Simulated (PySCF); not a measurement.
# cyclopentanecarbaldehyde (C₆H₁₀O): NMR shifts and electronic excitations in gas and solvents

Aim: compute the NMR shifts and electronic excitations of cyclopentanecarbaldehyde (C₆H₁₀O) (`O=CC1CCCC1`), and see what a dielectric continuum does where one was used.

Programs: PySCF 2.14.0, with density-fitted response routines of our own. Each step states its level of theory. These are calculated values for one molecule, in the gas phase or a continuum, unless marked as measured. Atoms count from 0, in the outputs and in this text.

## (1) Starting geometry

17 atoms, charge 0, multiplicity 1; geometry from: GFN2-xTB.

Bonds of the start (Å): O0–C1 1.20, C1–C2 1.50, C2–C3 1.54, C3–C4 1.53, C4–C5 1.53, C5–C6 1.53, C6–C2 1.55, C1–H7 1.11, C2–H8 1.09, C3–H9 1.09, C3–H10 1.09, C4–H11 1.09, C4–H12 1.09, C5–H13 1.09, C5–H14 1.09, C6–H15 1.09, C6–H16 1.09.

## (2) Relaxing the molecule at PBE0-D3(BJ)/def2-SVP

What the job is given:

```
{"job": {"xc": "PBE0", "basis": "def2-SVP", "d3": "d3bj", "grid": 1, "kind": "geom"}, "charge": 0, "multiplicity": 1}
O      2.511059    -1.246110     0.552386
C      2.112197    -0.156723     0.254035
C      0.842826     0.153455    -0.490418
C     -0.069603    -1.072244    -0.664767
C     -1.261837    -0.813306     0.255751
C     -1.424234     0.702414     0.199175
C      0.014396     1.209200     0.278310
H      2.684603     0.754291     0.526885
H      1.151718     0.553210    -1.461472
H      0.464728    -1.984643    -0.402473
H     -0.403092    -1.153479    -1.699325
H     -1.021600    -1.120273     1.274611
H     -2.156826    -1.344395    -0.063275
H     -2.044919     1.092782     1.004090
H     -1.870645     0.990308    -0.753919
H      0.334898     1.240257     1.321679
H      0.129332     2.207285    -0.141182
```

Output:

```text
step   0  E = -309.30059328  max force = 0.008487
step   1  E = -309.30183970  max force = 0.001993
step   2  E = -309.30186217  max force = 0.000382
step   3  E = -309.30185840  max force = 0.000908
step   4  E = -309.30186406  max force = 0.000303
optimisation converged
```

It took 61 s on 1 thread, shared host.

Relaxation path:

```
step  energy from step 0 (eV)  largest force component (eV/Å)
   0                   0.0000                          0.4364
   1                  -0.0339                          0.1025
   2                  -0.0345                          0.0196
   3                  -0.0344                          0.0467
   4                  -0.0346                          0.0156
```

Close pairs (by a distance rule), those that changed most:

```
  bond  before (Å)  after (Å)  change (Å)
 C1–H7       1.110      1.123      +0.013
C4–H11       1.091      1.104      +0.013
C5–H14       1.091      1.103      +0.012
C6–H15       1.092      1.104      +0.012
C5–H13       1.089      1.101      +0.012
C4–H12       1.089      1.100      +0.012
C3–H10       1.090      1.101      +0.011
C6–H16       1.089      1.099      +0.011
```

The final coordinates are the input of the step that follows.

```
                         at the end point                value
  point group (found at 0.08 Å tolerance)                   C1
rotational constants (GHz, main isotopes)  5.026, 2.028, 1.695
                        dipole moment (D)                 2.63
```

## (3) Nuclear shieldings: PBE0/pcSseg-1 in acetone

What the job is given:

```
{"job": {"kind": "nmr", "xc": "PBE0", "basis": "pcSseg-1", "solvent": "acetone", "pop": true}, "charge": 0, "multiplicity": 1}
O      2.504453    -1.241332     0.718819
C      2.143119    -0.151093     0.367193
C      0.887825     0.152376    -0.411010
C     -0.021495    -1.071006    -0.615196
C     -1.221143    -0.827512     0.301129
C     -1.398840     0.687102     0.253034
C      0.033636     1.216073     0.334331
H      2.750607     0.758012     0.623974
H      1.233358     0.564057    -1.376089
H      0.518872    -2.000793    -0.387277
H     -0.351446    -1.124351    -1.664029
H     -0.977889    -1.140971     1.330840
H     -2.119421    -1.384887    -0.003792
H     -2.046106     1.084465     1.049592
H     -1.852354     0.976349    -0.710425
H      0.344287     1.276368     1.391997
H      0.149027     2.226047    -0.084613
```

Level: GIAO PBE0/pcSseg-1 NMR shielding, non-relativistic, IEF-PCM acetone.

Output:

```text
coarse grid: 13808 points
cycle   1  E = -309.3125396076  dE =  8.673e-01  |g| = 7.490e-01  |ddm| = 3.563e+00
cycle   2  E = -309.0666336208  dE =  2.459e-01  |g| = 1.369e+00  |ddm| = 1.655e+00
cycle   3  E = -309.4227436305  dE = -3.561e-01  |g| = 1.257e-01  |ddm| = 1.197e+00
cycle   4  E = -309.4259591170  dE = -3.215e-03  |g| = 5.561e-02  |ddm| = 1.458e-01
cycle   5  E = -309.4266696687  dE = -7.106e-04  |g| = 8.398e-03  |ddm| = 5.194e-02
cycle   6  E = -309.4266843428  dE = -1.467e-05  |g| = 2.520e-03  |ddm| = 8.009e-03
cycle   7  E = -309.4266856366  dE = -1.294e-06  |g| = 5.838e-04  |ddm| = 2.760e-03
final grid: 132176 points
cycle   8  E = -309.4806714612  dE = -2.409e-05  |g| = 1.166e-02  |ddm| = 2.836e-02
cycle   9  E = -309.4806182568  dE =  5.320e-05  |g| = 2.036e-02  |ddm| = 2.383e-02
cycle  10  E = -309.4806999800  dE = -8.172e-05  |g| = 1.992e-03  |ddm| = 1.531e-02
cycle  11  E = -309.4807008195  dE = -8.395e-07  |g| = 1.983e-04  |ddm| = 1.554e-03
cycle  12  E = -309.4807008272  dE = -7.740e-09  |g| = 6.982e-05  |ddm| = 2.227e-04
cycle  13  E = -309.4807008283  dE = -1.054e-09  |g| = 1.770e-05  |ddm| = 6.734e-05
cycle  14  E = -309.4807008283  dE = -6.560e-11  |g| = 2.898e-06  |ddm| = 1.719e-05
converged SCF energy = -309.4807008283

GIAO shielding tensors (ppm)
atom      isotropic    diamagn.    paramagn.     s11        s22        s33       span
  0 O     -278.260     400.944    -679.204   -826.433   -388.110    379.763   1206.196
  1 C      -26.355     247.481    -273.836   -122.248    -47.088     90.270    212.518
  2 C      131.495     251.746    -120.251     99.247    130.247    164.991     65.745
  3 C      161.363     247.642     -86.279    136.442    165.585    182.063     45.621
  4 C      155.626     247.650     -92.023    133.535    163.305    170.039     36.504
  5 C      154.849     247.766     -92.917    131.365    163.110    170.071     38.706
  6 C      156.235     247.943     -91.708    128.422    165.600    174.682     46.261
  7 H       21.577      26.790      -5.213     19.240     19.475     26.016      6.776
  8 H       28.451      30.957      -2.506     23.481     27.300     34.573     11.092
  9 H       28.893      31.018      -2.125     24.330     26.617     35.730     11.400
 10 H       30.060      30.710      -0.650     25.079     27.434     37.668     12.589
 11 H       30.254      30.694      -0.440     25.756     28.277     36.729     10.974
 12 H       29.672      29.474       0.199     24.756     26.975     37.285     12.529
 13 H       29.479      29.339       0.141     24.697     26.778     36.963     12.266
 14 H       29.868      30.370      -0.503     25.251     27.633     36.718     11.467
 15 H       29.932      30.822      -0.890     25.571     27.975     36.249     10.679
 16 H       29.137      30.120      -0.982     24.525     26.584     36.303     11.777
```

Wall time 34 s (1 thread, shared host).

The references, computed at this level on geometries of the same kind, shield at (ppm): 1H TMS 31.24, 13C TMS 185.4, 17O H2O 342.8. Their shielding less the atom's gives the shift. The references are single molecules in the same continuum, so shifts against H2O, NH3, PH3, H3PO4 or CFCl3 are not on the usual liquid scales and can be off by tens of ppm. Atoms listed in one row are averaged.

```
   atoms                              environment  σ (ppm)  δ (ppm)
      C1                 aldehyde carbonyl carbon    -26.4    211.8
      C2                   sp3 CH α to a carbonyl    131.5     53.9
  C4, C5                        sp3 CH2 in a ring    155.2     30.2
  C3, C6                        sp3 CH2 in a ring    158.8     26.6
      H7  hydrogen on an aldehyde carbonyl carbon    21.58     9.66
      H8    hydrogen on an sp3 CH α to a carbonyl    28.45     2.79
 H9, H15         hydrogen on an sp3 CH2 in a ring    29.41     1.83
H10, H16         hydrogen on an sp3 CH2 in a ring    29.60     1.64
H12, H14         hydrogen on an sp3 CH2 in a ring    29.77     1.47
H11, H13         hydrogen on an sp3 CH2 in a ring    29.87     1.37
      O0                          aldehyde oxygen   -278.3    621.0
```

Charges from the same density, by scheme (e):

```
 atoms  Mulliken    IAO  Hirshfeld  ESP fit
    O0     -0.41  -0.44      -0.26    -0.50
    C1      0.31   0.28       0.14     0.40
    C2     -0.38  -0.17      -0.03     0.09
C3, C6     -0.18  -0.26      -0.07    -0.06
C4, C5     -0.23  -0.25      -0.07    -0.05
```

Mayer bond orders: O0–C1 1.99, C1–C2 0.95, C2–C3 1.01, C3–C4 1.03, C4–C5 1.03, C5–C6 1.04, C6–C2 0.97.

Ring of atoms C2, C3, C4, C5, C6: NICS(0) -6.5, NICS(1) -4.3, NICS(1)zz -3.6 ppm (means of both faces).

## (4) Shielding tensors: PBE0/pcSseg-1 in acetonitrile

Settings changed since step 3:

```diff
@@ -1,2 +1,2 @@
-{"job": {"kind": "nmr", "xc": "PBE0", "basis": "pcSseg-1", "solvent": "acetone", "pop": true}, "charge": 0, "multiplicity": 1}
+{"job": {"kind": "nmr", "xc": "PBE0", "basis": "pcSseg-1", "solvent": "acetonitrile", "pop": false}, "charge": 0, "multiplicity": 1}
 O      2.504453    -1.241332     0.718819
```

Method: GIAO PBE0/pcSseg-1 NMR shielding, non-relativistic, IEF-PCM acetonitrile.

Output:

```text
coarse grid: 13808 points
cycle   1  E = -309.3131491378  dE =  8.667e-01  |g| = 7.482e-01  |ddm| = 3.563e+00
cycle   2  E = -309.0701262941  dE =  2.430e-01  |g| = 1.363e+00  |ddm| = 1.642e+00
cycle   3  E = -309.4230282295  dE = -3.529e-01  |g| = 1.251e-01  |ddm| = 1.186e+00
cycle   4  E = -309.4262140134  dE = -3.186e-03  |g| = 5.514e-02  |ddm| = 1.447e-01
cycle   5  E = -309.4269128994  dE = -6.989e-04  |g| = 8.337e-03  |ddm| = 5.143e-02
cycle   6  E = -309.4269273711  dE = -1.447e-05  |g| = 2.501e-03  |ddm| = 7.945e-03
cycle   7  E = -309.4269286458  dE = -1.275e-06  |g| = 5.755e-04  |ddm| = 2.724e-03
final grid: 132176 points
cycle   8  E = -309.4809135325  dE = -2.418e-05  |g| = 1.164e-02  |ddm| = 2.836e-02
cycle   9  E = -309.4808609200  dE =  5.261e-05  |g| = 2.028e-02  |ddm| = 2.374e-02
cycle  10  E = -309.4809419686  dE = -8.105e-05  |g| = 1.982e-03  |ddm| = 1.521e-02
cycle  11  E = -309.4809427987  dE = -8.301e-07  |g| = 1.978e-04  |ddm| = 1.543e-03
cycle  12  E = -309.4809428064  dE = -7.702e-09  |g| = 6.957e-05  |ddm| = 2.211e-04
cycle  13  E = -309.4809428075  dE = -1.046e-09  |g| = 1.762e-05  |ddm| = 6.707e-05
cycle  14  E = -309.4809428075  dE = -6.946e-11  |g| = 2.866e-06  |ddm| = 1.710e-05
converged SCF energy = -309.4809428075

GIAO shielding tensors (ppm)
atom      isotropic    diamagn.    paramagn.     s11        s22        s33       span
  0 O     -276.525     401.011    -677.536   -823.144   -386.400    379.969   1203.113
  1 C      -26.627     247.493    -274.120   -122.415    -47.838     90.371    212.786
  2 C      131.483     251.730    -120.247     99.178    130.253    165.018     65.839
  3 C      161.386     247.662     -86.277    136.465    165.595    182.098     45.633
  4 C      155.643     247.662     -92.019    133.554    163.314    170.059     36.505
  5 C      154.867     247.776     -92.909    131.376    163.147    170.079     38.703
  6 C      156.249     247.937     -91.688    128.391    165.617    174.739     46.348
  7 H       21.573      26.781      -5.207     19.231     19.470     26.020      6.789
  8 H       28.436      30.936      -2.500     23.463     27.282     34.563     11.100
  9 H       28.908      31.042      -2.133     24.348     26.639     35.739     11.391
 10 H       30.054      30.707      -0.652     25.074     27.423     37.665     12.590
 11 H       30.257      30.701      -0.443     25.758     28.282     36.731     10.973
 12 H       29.672      29.475       0.197     24.755     26.975     37.285     12.530
 13 H       29.479      29.338       0.141     24.696     26.777     36.964     12.268
 14 H       29.864      30.368      -0.504     25.247     27.627     36.717     11.470
 15 H       29.926      30.817      -0.891     25.563     27.970     36.245     10.682
 16 H       29.130      30.110      -0.980     24.515     26.575     36.300     11.785
```

Run time: 32 s. Hardware: 1 thread, shared host.

In short: δ C1 212.1, C2 54.0, C4 30.2, C3 26.7, H7 9.67, H8 2.80 ppm (means over like atoms).

(Continued in part 2 of 2.)
